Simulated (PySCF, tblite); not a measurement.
**C₃H₁₀B₂NP: geometry, infrared bands and NMR shifts**

Aim: predict the infrared bands and NMR shifts of C₃H₁₀B₂NP (`C=CBPBNC`).

Computed with tblite 0.8.0 and PySCF 2.14.0, with density-fitted response routines of our own, on a single molecule in the gas phase. Atoms are numbered from 0 throughout.

### Step 1. Starting geometry

17 atoms, charge 0, multiplicity 1; geometry from: force field or distance geometry start.

Bonds of the start (Å): C0–C1 1.32, C1–B2 1.59, B2–P3 1.93, P3–B4 1.92, B4–N5 1.47, N5–C6 1.42, C0–H7 1.09, C0–H8 1.09, C1–H9 1.09, B2–H10 1.21, P3–H11 1.46, B4–H12 1.20, N5–H13 1.03, C6–H14 1.12, C6–H15 1.12, C6–H16 1.11.

### Step 2. Geometry optimisation with GFN2-xTB

The job: settings as JSON, then the geometry in Å.

```
{"job": {"kind": "relax", "xc": "GFN2-xTB", "basis": "xTB"}, "charge": 0, "multiplicity": 1}
C     -3.960700    -0.055900    -0.163900
C     -2.712600     0.218700     0.168400
B     -1.640100    -0.888600    -0.207000
P     -0.028700    -0.904000     0.860300
B      1.032800     0.629400     0.419100
N      2.457700     0.835600     0.725200
C      3.421800     0.339400    -0.194500
H     -4.201600    -0.991600    -0.678500
H     -4.790200     0.617400     0.047400
H     -2.414500     1.122300     0.694600
H     -2.036700    -1.882700    -0.763800
H      0.707600    -2.149600     0.653400
H      0.425000     1.566700    -0.026100
H      2.752700     0.902900     1.712600
H      2.881300    -0.324800    -0.913400
H      4.230400    -0.211300     0.348200
H      3.868900     1.188100    -0.743400
```

Run with:

```console
$ OMP_NUM_THREADS=1 python probes_run.py task.json out
```

The driver reads the jobs from task.json and runs them one after another.

The program printed:

```text
step      E/eV     max force
  0    -526.32745    1.956
  1    -526.50104    1.131
  2    -526.63510    0.960
  3    -526.70922    0.603
  4    -526.73353    0.378
  5    -526.74623    0.308
  6    -526.76063    0.391
  7    -526.77706    0.409
  8    -526.79027    0.312
  9    -526.80087    0.242
 10    -526.81272    0.308
 11    -526.82847    0.414
 12    -526.84511    0.374
 13    -526.85796    0.298
 14    -526.86729    0.262
 15    -526.87658    0.282
 16    -526.88995    0.386
 17    -526.90512    0.314
 18    -526.91792    0.324
 19    -526.93027    0.375
 20    -526.94732    0.470
 21    -526.97706    0.793
 22    -527.01511    0.982
 23    -527.06532    0.732
 24    -527.03108    2.349
 25    -527.13099    0.815
 26    -527.15091    0.441
 27    -527.17583    0.404
 28    -527.27734    0.453
 29    -527.30641    0.665
 30    -527.33085    0.740
 31    -527.37769    0.719
 32    -527.42439    0.548
 33    -527.47173    0.639
 34    -527.49541    0.801
 35    -527.53868    0.634
 36    -527.57324    0.589
 37    -527.66542    0.640
 38    -527.69476    0.474
 39    -527.73480    0.557
 40    -527.75625    0.540
 41    -527.78024    0.465
 42    -527.79710    0.345
 43    -527.80968    0.311
 44    -527.82649    0.339
 45    -527.84222    0.354
 46    -527.85206    0.264
 47    -527.85761    0.220
 48    -527.86332    0.241
 49    -527.87078    0.254
 50    -527.87807    0.224
 51    -527.88369    0.173
 52    -527.88833    0.200
 53    -527.89332    0.215
 54    -527.89950    0.199
 55    -527.90525    0.161
 56    -527.91027    0.149
 57    -527.91515    0.231
 58    -527.92002    0.231
 59    -527.92565    0.203
 60    -527.93121    0.176
 61    -527.93638    0.152
 62    -527.94096    0.182
 63    -527.94764    0.187
 64    -527.95320    0.162
 65    -527.95771    0.148
 66    -527.96126    0.183
 67    -527.96653    0.175
 68    -527.97224    0.140
 69    -527.97715    0.148
 70    -527.98039    0.136
 71    -527.98287    0.112
 72    -527.98514    0.088
 73    -527.98748    0.113
 74    -527.98906    0.086
 75    -527.99019    0.084
 76    -527.99117    0.069
 77    -527.99230    0.066
 78    -527.99325    0.069
 79    -527.99394    0.074
 80    -527.99468    0.076
 81    -527.99579    0.074
 82    -527.99724    0.082
 83    -527.99850    0.064
 84    -527.99926    0.068
 85    -527.99974    0.061
 86    -528.00024    0.061
 87    -528.00090    0.077
 88    -528.00150    0.048
 89    -528.00185    0.037
 90    -528.00209    0.034
 91    -528.00233    0.040
 92    -528.00258    0.035
 93    -528.00283    0.039
 94    -528.00316    0.050
 95    -528.00371    0.068
 96    -528.00461    0.087
 97    -528.00578    0.107
 98    -528.00688    0.109
 99    -528.00769    0.084
100    -528.00825    0.050
101    -528.00870    0.049
102    -528.00910    0.045
103    -528.00944    0.042
104    -528.00974    0.045
105    -528.01003    0.050
106    -528.01034    0.055
107    -528.01064    0.054
108    -528.01096    0.045
109    -528.01125    0.036
110    -528.01146    0.029
111    -528.01161    0.028
112    -528.01179    0.030
113    -528.01206    0.036
114    -528.01240    0.040
115    -528.01270    0.030
116    -528.01287    0.027
117    -528.01299    0.023
118    -528.01313    0.025
119    -528.01332    0.031
120    -528.01350    0.026
121    -528.01361    0.025
122    -528.01369    0.024
123    -528.01375    0.014
124    -528.01380    0.012
125    -528.01383    0.012
126    -528.01386    0.014
127    -528.01388    0.014
128    -528.01391    0.010
129    -528.01393    0.010
```

The steps of the relaxation: (not every step is listed)

```csv
step,energy from step 0 (eV),largest force (eV/Å)
0,0.0000,1.9559
1,-0.1736,1.1310
2,-0.3076,0.9604
3,-0.3818,0.6026
4,-0.4061,0.3777
5,-0.4188,0.3076
6,-0.4332,0.3906
7,-0.4496,0.4090
8,-0.4628,0.3124
19,-0.6028,0.3754
30,-1.0034,0.7397
41,-1.4528,0.4652
52,-1.5609,0.1999
63,-1.6202,0.1873
74,-1.6616,0.0858
85,-1.6723,0.0612
96,-1.6772,0.0867
107,-1.6832,0.0537
118,-1.6857,0.0246
124,-1.6863,0.0120
125,-1.6864,0.0117
126,-1.6864,0.0136
127,-1.6864,0.0140
128,-1.6865,0.0100
129,-1.6865,0.0097
```

Close pairs (by a distance rule), those that changed most:

```csv
bond,before (Å),after (Å),change (Å)
B2–P3,1.933,1.828,-0.105
B4–N5,1.472,1.382,-0.090
P3–H11,1.462,1.384,-0.078
P3–B4,1.916,1.868,-0.048
C1–B2,1.587,1.548,-0.039
B2–H10,1.206,1.173,-0.033
B4–H12,1.203,1.171,-0.031
C6–H15,1.119,1.094,-0.025
```

The next job starts from the end point, and lists it.

### Step 3. Harmonic vibrations with GFN2-xTB

The job: settings as JSON, then the geometry in Å.

```
{"job": {"kind": "ir", "xc": "GFN2-xTB", "basis": "xTB"}, "charge": 0, "multiplicity": 1}
C     -3.731316     0.152529    -0.498963
C     -2.570348     0.188651     0.155122
B     -1.789214    -1.066208     0.615255
P     -0.148967    -0.871272     1.397421
B      0.982923     0.319073     0.506828
N      2.293707    -0.039251     0.255582
C      3.327627     0.764311    -0.354139
H     -4.211922    -0.784800    -0.732531
H     -4.247117     1.040054    -0.835940
H     -2.145831     1.170706     0.347926
H     -2.281062    -2.129906     0.561184
H      0.483556    -2.099782     1.324511
H      0.605797     1.386902     0.208152
H      2.633130    -0.951975     0.528852
H      3.695824     0.296770    -1.272032
H      4.171879     0.891934     0.329140
H      2.924335     1.744296    -0.597892
```

The program printed:

```text
mode    cm-1     km/mol
  1      38.4      2.05
  2      83.9      3.27
  3      97.0      0.19
  4     113.2      0.70
  5     156.2      1.09
  6     179.1      0.24
  7     197.6      2.20
  8     249.1      3.43
  9     337.0      2.86
 10     386.0      4.85
 11     469.5     17.15
 12     557.1     40.99
 13     630.8    119.18
 14     694.8     74.27
 15     714.9     24.18
 16     787.0     42.64
 17     793.7     18.32
 18     857.3     10.53
 19     910.4      1.16
 20     918.3     16.29
 21     979.5     17.11
 22    1036.3      8.49
 23    1058.1     16.74
 24    1070.3     95.27
 25    1080.8    103.89
 26    1108.7      1.50
 27    1116.3     85.18
 28    1284.9     40.66
 29    1303.5      4.23
 30    1411.1     38.33
 31    1416.2      1.56
 32    1455.5    196.04
 33    1479.8      5.93
 34    1497.9     60.38
 35    1635.5     20.48
 36    2307.1    172.05
 37    2607.2    128.12
 38    2626.7    103.38
 39    2941.3     41.27
 40    2963.2     79.99
 41    3003.2     43.62
 42    3042.4     18.74
 43    3066.1     51.58
 44    3095.1     53.91
 45    3410.9     11.19
```

The strongest bands and the atoms that carry them (share of the mass-weighted mode):

```csv
cm⁻¹,km/mol,atoms
631,119.2,"H13 43 %, B4 18 %, N5 15 %, H12 14 %"
1070,95.3,"H10 23 %, B2 13 %, H8 12 %"
1081,103.9,"B2 52 %, H9 18 %, C1 13 %"
1116,85.2,"H16 28 %, H12 16 %, N5 16 %, C6 11 %"
1456,196.0,"N5 34 %, B4 18 %, H14 14 %, H15 13 %"
2307,172.1,H11 97 %
2607,128.1,H10 92 %
2627,103.4,H12 92 %
```

### Step 4. Shielding tensors: PBE0/pcSseg-1

Same as in step 3 but for these lines:

```diff
@@ -1,2 +1,2 @@
-{"job": {"kind": "ir", "xc": "GFN2-xTB", "basis": "xTB"}, "charge": 0, "multiplicity": 1}
+{"job": {"kind": "nmr", "xc": "PBE0", "basis": "pcSseg-1"}, "charge": 0, "multiplicity": 1}
 C     -3.731316     0.152529    -0.498963
```

With the program's defaults for keys left out, this is: GIAO PBE0/pcSseg-1 NMR shielding, non-relativistic, gas phase.

The program printed:

```text
coarse grid: 14320 points
cycle   1  E = -565.6156621447  dE =  6.432e-01  |g| = 3.976e-01  |ddm| = 3.541e+00
cycle   2  E = -565.6097072456  dE =  5.955e-03  |g| = 4.366e-01  |ddm| = 8.443e-01
cycle   3  E = -565.6611010183  dE = -5.139e-02  |g| = 8.443e-02  |ddm| = 4.896e-01
cycle   4  E = -565.6627503406  dE = -1.649e-03  |g| = 3.031e-02  |ddm| = 8.437e-02
cycle   5  E = -565.6629605766  dE = -2.102e-04  |g| = 1.001e-02  |ddm| = 2.937e-02
cycle   6  E = -565.6629901530  dE = -2.958e-05  |g| = 3.025e-03  |ddm| = 1.369e-02
cycle   7  E = -565.6629921665  dE = -2.013e-06  |g| = 9.303e-04  |ddm| = 3.449e-03
final grid: 132680 points
cycle   8  E = -565.6998800671  dE = -3.783e-05  |g| = 8.419e-03  |ddm| = 2.878e-02
cycle   9  E = -565.6998709375  dE =  9.130e-06  |g| = 1.020e-02  |ddm| = 1.671e-02
cycle  10  E = -565.6998992685  dE = -2.833e-05  |g| = 1.117e-03  |ddm| = 1.006e-02
cycle  11  E = -565.6998995745  dE = -3.060e-07  |g| = 2.814e-04  |ddm| = 1.117e-03
cycle  12  E = -565.6998995912  dE = -1.664e-08  |g| = 7.119e-05  |ddm| = 3.036e-04
cycle  13  E = -565.6998995925  dE = -1.379e-09  |g| = 2.500e-05  |ddm| = 1.145e-04
cycle  14  E = -565.6998995927  dE = -1.617e-10  |g| = 6.515e-06  |ddm| = 3.179e-05
converged SCF energy = -565.6998995927

GIAO shielding tensors (ppm)
atom      isotropic    diamagn.    paramagn.     s11        s22        s33       span
  0 C       38.748     251.972    -213.225    -72.288     32.617    155.914    228.202
  1 C       36.341     259.517    -223.176    -90.552     19.683    179.893    270.445
  2 B       32.496     195.592    -163.096    -50.423     21.137    126.774    177.197
  3 P      408.008     973.219    -565.211    279.522    442.770    501.731    222.209
  4 B       63.285     201.288    -138.003     27.377     47.238    115.239     87.863
  5 N      141.929     323.779    -181.849     43.498    175.567    206.724    163.227
  6 C      146.916     241.337     -94.420    126.973    127.539    186.237     59.265
  7 H       25.452      29.512      -4.059     22.311     25.019     29.027      6.716
  8 H       25.181      29.118      -3.937     22.393     24.801     28.350      5.957
  9 H       24.203      34.795     -10.592     19.453     23.559     29.597     10.143
 10 H       24.236      31.327      -7.090     18.076     26.048     28.584     10.508
 11 H       28.400      34.266      -5.866     23.954     27.939     33.306      9.352
 12 H       26.158      34.358      -8.200     24.445     25.427     28.603      4.158
 13 H       27.747      34.589      -6.843     20.436     30.501     32.302     11.866
 14 H       28.508      27.480       1.028     24.004     26.654     34.867     10.863
 15 H       28.535      25.575       2.961     23.992     26.587     35.027     11.035
 16 H       28.511      28.585      -0.074     25.100     27.607     32.827      7.727
```

It took 54 s on 1 thread of Arm Neoverse N1, shared host; peak memory 0.79 GiB.

The references, computed at this level on geometries of the same kind, shield at (ppm): ¹H TMS 31.72, ¹³C TMS 186.9, ¹⁵N NH3 267.7, ³¹P H3PO4 318.4, ¹¹B BF3·OEt2 100.1. Their shielding less the atom's gives the shift. The references are single molecules in the gas phase, so shifts against H2O, NH3, PH3, H3PO4 or CFCl3 are not on the usual liquid scales and can be off by tens of ppm. Atoms listed in one row are averaged.

```csv
atoms,environment,σ (ppm),δ (ppm),δ scaled to CDCl3
C1,alkene CH,36.3,150.6,145.1
C0,terminal =CH2 carbon,38.7,148.2,142.7
C6,methyl carbon bonded to N,146.9,40.0,37.1
H9,hydrogen on an alkene CH,24.20,7.51,7.19
H10,"hydrogen on a boron bonded to C, P",24.24,7.48,–
H8,hydrogen on a terminal =CH2 carbon,25.18,6.54,6.27
H7,hydrogen on a terminal =CH2 carbon,25.45,6.26,6.01
H12,"hydrogen on a boron bonded to N, P",26.16,5.56,–
H13,"hydrogen on a nitrogen bonded to C, B",27.75,3.97,–
H11,hydrogen on a phosphorus bonded to 2 B,28.40,3.32,–
"H14, H15, H16",hydrogen on a methyl carbon bonded to N,28.52,3.20,3.12
B2,"boron bonded to C, P, H",32.5,67.6,–
B4,"boron bonded to N, P, H",63.3,36.8,–
P3,"phosphorus bonded to 2 B, H",408.0,-89.6,–
N5,"nitrogen bonded to C, B, H",141.9,125.8,–
```

The scaled column applies a straight-line fit of computed shieldings to shifts measured in CDCl3 (root-mean-square error 0.16 ppm for H, 1.9 ppm for C).

Charges from the same density, by scheme (e):

```csv
atoms,Mulliken,IAO,Hirshfeld,ESP fit
C0,-0.14,-0.24,-0.06,-0.36
C1,-0.40,-0.25,-0.12,-0.16
B2,0.18,-0.14,0.05,0.16
P3,-0.24,0.22,0.00,-0.33
B4,0.18,-0.10,0.07,0.11
N5,-0.52,-0.35,-0.16,-0.32
C6,-0.09,-0.30,-0.05,-0.18
```

Mayer bond orders: C0–C1 1.93, C1–B2 1.04, B2–P3 1.21, P3–B4 1.03, B4–N5 1.36, N5–C6 0.96.

Orbitals, density, ELF and potential are computed afterwards from the orbital file.

Frontier orbitals at PBE0/pcSseg-1, with the share of their density that lies nearest to each atom:

```csv
orbital,energy (eV),lies on
HOMO,-6.53,P3 50 %; N5 12 %; B2 9 %
LUMO,-1.52,B2 35 %; C0 21 %; P3 10 %
```

ELF in a plane through or near 9 of the atoms.

Ten even steps from '0' (0.00) to '9' (1.00):
```
0000000000000000000000000000
0000000000000000000000000000
0000000000000000000000000000
0000000000000000000000000000
0000001640000000000006830000
0000007993014200000029993000
0000018995069920032059995000
0000126993089930265359982000
0004886161169820165771530000
0007998386821420174385741000
0005997574741753489644641000
0000220287636868652410110000
0000000799403548816950000000
0000000799106875579991000000
0000000020069992069993000000
0000000000089992028980000000
0000000000048980000100000000
0000000000000100000000000000
0000000000000000000000000000
0000000000000000000000000000
```
The map spans 13.8 Å across and 10.1 Å up, centred on the molecule. Atoms in the plane (x, y in Å): C0 (3.7, 0.7), C1 (2.5, 0.4), B2 (1.9, -1.0), N5 (-2.3, -0.3), C6 (-3.4, 0.6), H8 (4.1, 1.7), H11 (-0.3, -2.5), H13 (-2.5, -1.3), H16 (-3.1, 1.6).

On the surface of density 0.002 e/bohr³ the electrostatic potential runs from -0.94 V near P3 to 1.63 V near H13.

### Step 5. What came out

| quantity | value |
| --- | --- |
| strongest single infrared mode (GFN2-xTB) | 1456 cm⁻¹, 196 km/mol |
| zero-point energy (GFN2-xTB) | 81.7 kcal/mol |
| ¹³C shifts against TMS (PBE0/pcSseg-1) | 150.6, 148.2, 40.0 ppm |
| ¹H shifts against TMS (PBE0/pcSseg-1, means over atoms taken as alike) | 7.51, 7.48, 6.54, 6.26, 5.56, 3.97, 3.32, 3.20 ppm |
| ¹¹B shifts against BF3·OEt2 (PBE0/pcSseg-1) | 67.6, 36.8 ppm |
| ³¹P shifts against H3PO4 (PBE0/pcSseg-1) | -89.6 ppm |
| ¹⁵N shifts against NH3 (PBE0/pcSseg-1) | 125.8 ppm |
| surface potential, least and greatest | -0.94 V and 1.63 V |

In words: Relaxing lowered the energy by 1.686 eV in 129 steps; the close pair that moved most is B2–P3, from 1.933 to 1.828 Å. All 45 modes are real, so the xTB geometry is a minimum. The strongest single mode, at 1456 cm⁻¹, is spread over several atoms, N5, B4, H14, H15 among them. GFN2-xTB is a fitted tight-binding method: band positions and strengths are rough. Its intensities can rank the bands wrongly. The most deshielded carbon is C1 (alkene CH), at 150.6 ppm: the olefinic region. H9 (hydrogen on an alkene CH) lies farthest downfield among hydrogen, at 7.51 ppm; attached to an sp2 carbon and in the plane of the double bond. At PBE0/pcSseg-1: The largest span, 270 ppm, is at C1, where the paramagnetic term is -223 ppm. At PBE0/pcSseg-1, counted by nearest atom on the grid, the HOMO lies on P3 50 %; N5 12 %, the LUMO on B2 35 %; C0 21 %.
